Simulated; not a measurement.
**Exchange and kinetic functionals tested on atomic densities: No²⁺, Rh⁴⁺, Mo⁺, Re, Cd, Pu²⁶⁺**

One table from this session's results is given with a row withheld; the runs are named, their logs left out.

Method: non-relativistic Kohn-Sham, PBE, spin-polarised, spherical densities, point nucleus; open shells are filled with parallel spins first. Code: a radial shooting solver on a logarithmic mesh, Libxc functionals.

### What is computed

- species: No²⁺ ([Rn] 5f14), Rh⁴⁺ ([Kr] 4d5), Mo⁺ ([Kr] 4d5), Re ([Xe] 4f14 5d5 6s2), Cd ([Kr] 4d10 5s2), Pu²⁶⁺ ([Xe] 4f14)

The first run:

Input:

```text
Z 102
configuration [Rn] 5f14
relativity non-relativistic
functional pbe,pbe
spin polarised
nucleus point
```

Among the steps run: No²⁺, [Rn] 5f14.

One table of the session follows, with a row left open; its other results are not shown here.

From the orbitals of this run (lengths in bohr):

| level | <r> | outermost maximum (interpolated) | 90 % within | nodes |
| --- | --- | --- | --- | --- |
| 4d | 0.3100 | 0.289 | 0.455 | 1 |
| 4f | ? | ? | ? | ? |
| 5s | 0.6426 | 0.614 | 0.904 | 4 |
| 5p | 0.6641 | 0.628 | 0.942 | 3 |
| 5d | 0.7213 | 0.660 | 1.04 | 2 |
| 6s | 1.482 | 1.33 | 2.12 | 5 |
| 6p | 1.676 | 1.46 | 2.43 | 4 |
| 5f | 0.9691 | 0.756 | 1.53 | 1 |

**Question.** Estimate the row for 4f.

As computed: <r>: 0.2905; outermost maximum (interpolated): 0.240; 90 % within: 0.443; nodes: 0. In the column «<r>» it is the lowest.

Cost: 6 timed runs behind this needed 0.29 to 0.5 s of wall time each (median 0.33 s), on one thread (processor not recorded).
